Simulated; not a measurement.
**RbNdSe2: a single point and what it writes**

The system is RbNdSe2, a strained cell with displaced atoms. Wanted, at the geometry given: the forces and stress that the distortion brings, and the levels of the distorted cell.

Program: an electronic-structure code. Level of theory: DFT, PBE0, no spin polarisation, plane waves, PAW. These are calculated values, not measurements.

## (1) Geometry

Cell: a = 4.278 Å, b = 4.223 Å, c = 8.096 Å, α = 105.20°, β = 105.37°, γ = 60.49°. First neighbours, in Å: Se1: 3 Nd at 3.00 to 3.19, 3 Rb at 3.20 to 3.33; Se2: 3 Nd at 2.53 to 2.79, 3 Rb at 3.49 to 3.73; Nd3: 6 Se at 2.53 to 3.19; Rb4: 6 Se at 3.20 to 3.73.

The coordinates stand in the input below.

 A search with spin found a lower state; this run holds spin off, which is a constraint.

## (2) The run

File input.yaml:

```yaml
crystal:
  lattice:
    - [2.168137, 3.687553, -0.00736]
    - [-2.113658, 3.656099, -0.003318]
    - [-0.025536, -2.459136, 7.713672]
  atoms:
    - { symbol: Se, position: [0.270724, 0.180466, 0.70694] }
    - { symbol: Se, position: [0.75689, 0.789328, 0.332409] }
    - { symbol: Nd, position: [0.501829, 0.468193, 0.458464] }
    - { symbol: Rb, position: [0.033785, 0.963677, 0.987313] }
kpoints:
  mp_grid: { grid: [3, 3, 1], shift: [0, 0, 0] }
magnetization:
  spin_polarized: false
scf:
  occupations: { method: fermi_dirac, width: 0.0326 }
hamiltonian:
  pseudopotentials: { kind: paw }
  xc: pbe0
basis:
  ecutwfc: 420
  fft_grid_basis: typed
output:
  forces: true
  stress: true
  eigenvalues: true
  bader: true
  populations: true
  elf: true
  write_potential: true
  volumetric_format: npy
  dos:
    e_range: [-12, 8]
    de: 0.05
    projected: { site_lists: { Nd: [Nd], Rb: [Rb], Se: [Se] } }
    method: { smearing: { sigma: 0.1, scheme: gaussian } }
```

What it wrote, shortened:

```text
Warning: output.stress: scf.convergence.dr2_threshold = 1e-7 eV (the SCF's general default) is looser than the 4e-10 eV advised for a printed stress (1e-10 eV for each atom of the cell: 4). What an SCF threshold leaves in a stress goes as its square root, and in the free energy as the [...]
Warning: output.stress: scf.exx.energy_threshold = 1e-6 eV is looser than the 4e-8 eV advised for a stress under a hybrid functional (1e-8 eV for each atom of the cell: 4). Every SCF of the exchange loop can meet its threshold on dr2 while the loop round them stops early: no threshold on [...]
Warning: RAYON_NUM_THREADS=2 ignored (pool sized by the plan → 2); use --threads N
Nd: projections on atomic orbitals take those of the free atom [Kr 4d10] 4f4 5s2 5p6 5d0 6s2, of charge +0.00 (hamiltonian.pseudopotentials.projection_atoms); the dataset's partial waves leave at most 1.1e-3 of an orbital's norm unspanned inside its sphere
band count auto-derived: 36 (N_el = 55.0; filled up to band 28; 33 by the electrons, moments and atoms)
[...]
Pseudopotentials: kind: paw
Pseudopotential: Se, paw, valence charge 16, recommended cutoff 420 eV (normal), Se.paw
Pseudopotential: Nd, paw, valence charge 14, recommended cutoff 420 eV (normal), Nd.paw
Pseudopotential: Rb, paw, valence charge 9, recommended cutoff 420 eV (normal), Rb.paw
Functional definition: PBE0
[...]
Crystal: 4 atoms, lattice volume = 121.211 Å³
Basis set: ecut = 420 eV, 2361 PW (Γ), exchange–correlation on 60×60×120 points (8 copies of the dense FFT grid, shifted against one another)
Bands: 36, of which v1, the nominal top of the filled ones, is band 28 counted from 1 (27 counted from 0)
Symmetry: 1 space group operations
[...]
SCF iter   5: F=-21545.542387 eV  HF=-21545.542387 eV  |F-HF|=3.64e-12  |Δ(HF+E_count)|=  1.46e-11  Δρ=3.44e-8  dr2=3.54e-12  ethr=1.00e-12  ⟨swp⟩=2.0  Hψ=319  notcnv=0
[...]
hybrid outer 15: dexx = +1.196e-10 eV, tail = 8.83e-10 eV, Δε = 3.19e-6 eV (about 6.95e-5 eV left of the loop's levels), ΔF = 1.76e-5 eV/Å (tail 4.07e-4)
at 9 of the mixer's solves, all of them in the SCFs whose states led to this one, it left a direction of its history that read negative out of its fit and stepped the other way along it
hybrid SCF converged: 15 outer / 380 inner (+81 warm-up), last move |dexx| = 1.20e-10 eV, tail = 8.83e-10 eV
Stability not checked: this state was not tested for a lower state beside it, because the functional holds exact exchange (a hybrid, or Hartree-Fock), whose exchange loop this test does not read (fock_operator; see scf.lower_state_search)
Free energy (F): -21545.542387 eV
Frozen-core exchange: fock
[...]
E sigma→0 (E₀):  -21545.538292 eV
Entropy (-TS):   -0.008189 eV (-2.047 meV/atom)
Fermi energy:    8.630764 eV
[...]
--- Forces (eV/Å), atoms counted from 1 ---
  atom   1  Se    -0.36244036     0.17375724    -0.95243457
  atom   2  Se     1.92115298     0.11748467    -3.03116730
  atom   3  Nd    -1.50778477    -0.13095612     4.14445449
  atom   4  Rb    -0.05092867    -0.16028623    -0.16085508
[...]
--- Stress (GPa, compression-positive) ---
        8.335979      -3.111696      -2.762114
       -3.111696       9.552938      -0.063310
       -2.762112      -0.063311       2.660477
  P = ⅓ Tr σ = 6.8498 GPa (68.498 kbar)
--- Band table (eV; the first three rows and the last of 5) ---
[...]
--- Löwdin populations: 4 sites ---
  site symbol       q [e]
     0     Se     16.6168
     1     Se     16.1824
     2     Nd     13.8637
     3     Rb      8.2120
  spilling = 0.002276 (of n_electrons = 55.000000)
--- Bader charges: 4 sites ---
  site symbol  charge [e]  shift [e]
     0     Se     -1.2650     0.0000
     1     Se     -1.2067     0.0011
     2     Nd      1.7024     0.0011
     3     Rb      0.7693     0.0000
  estimated error of the sums over rays = 5.9e-4 e
```

Wall time 4.1 min (2 threads of an x86-64 CPU, shared host); peak memory 0.74 GiB.

## (3) Forces on the atoms, stress on the cell

The largest forces, with each atom's nearest neighbour:

| atom | force (eV/Å) | nearest | distance (Å) | direction |
| --- | --- | --- | --- | --- |
| Nd3 | 4.412 | Se2 | 2.53 | away from it |
| Se2 | 3.591 | Nd3 | 2.53 | away from it |
| Se1 | 1.034 | Nd3 | 3.00 | across |
| Rb4 | 0.233 | Se1 | 3.20 | across |

Diagonalising the stress gives 1.33, 6.78, 12.44 GPa, so P = 6.85 GPa (positive in compression).

## (4) Density of states

Counts of states in windows (eV from the Fermi level; Gaussian smearing of 0.1 eV), total and projected:

| from | to | total | Nd d | Nd f | Se p |
| --- | --- | --- | --- | --- | --- |
| -4.5 | -4.0 | 2.84 | 0.52 | 0.09 | 2.09 |
| -4.0 | -3.5 | 0.08 | 0.01 | 0.00 | 0.06 |
| -3.5 | -3.0 | 1.90 | 0.27 | 0.07 | 1.42 |
| -3.0 | -2.5 | 3.67 | 0.08 | 1.87 | 1.60 |
| -2.5 | -2.0 | 1.92 | 0.14 | 0.26 | 1.48 |
| -2.0 | -1.5 | 0.43 | 0.01 | 0.07 | 0.35 |
| -1.5 | -1.0 | 0.00 | 0.00 | 0.00 | 0.00 |
| -1.0 | -0.5 | 0.80 | 0.02 | 0.73 | 0.04 |
| -0.5 | 0.0 | 0.18 | 0.00 | 0.16 | 0.01 |
| 0.0 | 0.5 | 0.80 | 0.02 | 0.72 | 0.05 |
| 0.5 | 1.0 | 0.22 | 0.00 | 0.16 | 0.06 |
| 1.0 | 1.5 | 0.00 | 0.00 | 0.00 | 0.00 |
| 1.5 | 2.0 | 0.36 | 0.15 | 0.14 | 0.02 |
| 2.0 | 2.5 | 3.83 | 0.83 | 2.44 | 0.14 |
| 2.5 | 3.0 | 3.13 | 0.64 | 2.10 | 0.14 |

The bands computed are complete only to about 3.4 eV above the Fermi level.

## (5) Charges

Gathered by element (positive charge: electrons given up):

| element | atoms | Bader charge (e) | Bader volume (Å³) | Löwdin charge (e) |
| --- | --- | --- | --- | --- |
| Se | 2 | -1.27 to -1.21 | 34.7 to 38.4 | -0.62 to -0.18 |
| Nd | 1 | +1.70 | 19.4 | +0.14 |
| Rb | 1 | +0.77 | 28.6 | +0.79 |

Löwdin charges rest on a small set of atomic orbitals that misses 0.2 % of the electrons, so they need not add up to the cell's charge and can differ from Bader's even in sign.

## (6) Maps of the fields

Maps in the plane spanned by a and b at height 0.707 along c (axes of the input's cell), one cell: a runs left to right (13 points from zero), b bottom to top (13 points), 60° apart. Near the nuclei they are pseudo-fields.

Valence density. Ten steps from '0' (0.02 e/Å³) to '9' (37.50 e/Å³), finer at the low end (step k begins (100^(k/10) - 1)/99 of the way up):
```
0001121100000
0000011100000
0000000000000
0000000000000
0000000000000
0000000000000
1111100000000
1232210000001
1356421000000
1369842100000
1259963100000
0125763100000
0012332100000
```

ELF. Values, 13 rows by 13 columns:
```
0.09 0.40 0.69 0.78 0.81 0.82 0.81 0.80 0.74 0.53 0.16 0.03 0.02
0.02 0.08 0.31 0.61 0.75 0.80 0.80 0.78 0.69 0.43 0.13 0.03 0.02
0.03 0.03 0.06 0.17 0.40 0.59 0.66 0.63 0.49 0.24 0.08 0.04 0.03
0.14 0.12 0.08 0.06 0.08 0.16 0.24 0.26 0.19 0.10 0.06 0.07 0.11
0.48 0.50 0.41 0.25 0.11 0.06 0.05 0.06 0.05 0.05 0.08 0.18 0.36
0.72 0.74 0.73 0.67 0.51 0.23 0.07 0.03 0.03 0.04 0.13 0.39 0.63
0.79 0.79 0.79 0.79 0.77 0.67 0.35 0.09 0.03 0.05 0.19 0.55 0.75
0.81 0.80 0.78 0.79 0.81 0.80 0.71 0.37 0.08 0.05 0.19 0.59 0.79
0.81 0.78 0.60 0.53 0.72 0.81 0.80 0.68 0.27 0.06 0.12 0.53 0.78
0.80 0.78 0.47 0.14 0.28 0.71 0.81 0.78 0.54 0.12 0.07 0.34 0.73
0.77 0.80 0.65 0.19 0.11 0.48 0.78 0.79 0.69 0.28 0.06 0.14 0.57
0.67 0.78 0.79 0.62 0.39 0.52 0.76 0.79 0.74 0.45 0.08 0.05 0.28
0.38 0.70 0.78 0.80 0.77 0.76 0.80 0.80 0.75 0.53 0.14 0.03 0.07
```

Atoms within 0.2 Å of the plane, in fractions of a and b: Se at (0.27, 0.18).

Scans along the contacts give these minima of the density:

| contact | length (Å) | minimum at (fraction) | density (e/Å³) | ELF |
| --- | --- | --- | --- | --- |
| Se2–Nd3 | 2.535 | 0.50 | 0.553 | 0.35 |
| Se1–Rb4 | 3.200 | 0.53 | 0.125 | 0.09 |

```
fraction  Se2–Nd3  Se1–Rb4
     0.2     5.73     2.38
     0.3     1.34    0.616
     0.4    0.712    0.255
     0.5    0.553     0.13
     0.6    0.888    0.193
     0.7     2.03    0.705
     0.8     3.36     1.84
```

(Smooth valence density in e/Å³ at fractions of each contact.)

## (7) Results

```
                                                 quantity                                    value
             above the lowest state of the earlier search                       about 990 meV/atom
                                            largest force                        4.412 eV/Å on Nd3
                                                 pressure                                  6.8 GPa
                                                character                                    metal
density of states, mean within 0.25 eV of the Fermi level                      1.2 per eV per cell
                                            Bader charges  Se -1.27 to -1.21, Nd +1.70, Rb +0.77 e
```

What this shows: With spin held off this is not the lowest state, so what follows is not the ground state's. The cell is metallic; within 0.25 eV of the Fermi level the density of states averages 1.2 per eV per cell, mostly Nd f (89 %). Forces reach 4.4 eV/Å, so the geometry is far from rest and the levels are not those of the relaxed cell. Nd3 feels the largest force, 4.41 eV/Å, so the positions are not relaxed. The geometry is far from any minimum; its shortest contact is 2.53 Å. By Bader's partition Nd gives up most (+1.70 e) and Se takes most (-1.24 e). The pressure of 6.8 GPa says the cell is too small, and unequal principal stresses would change its shape.

Keep in mind: an odd count of electrons without spin polarisation forces a partly filled band; open f shell without moments; hybrid functional on a coarse k mesh, so gap or metal on the mesh may not be true; the exchange threshold is loose for a stress; the SCF threshold is loose for a stress.
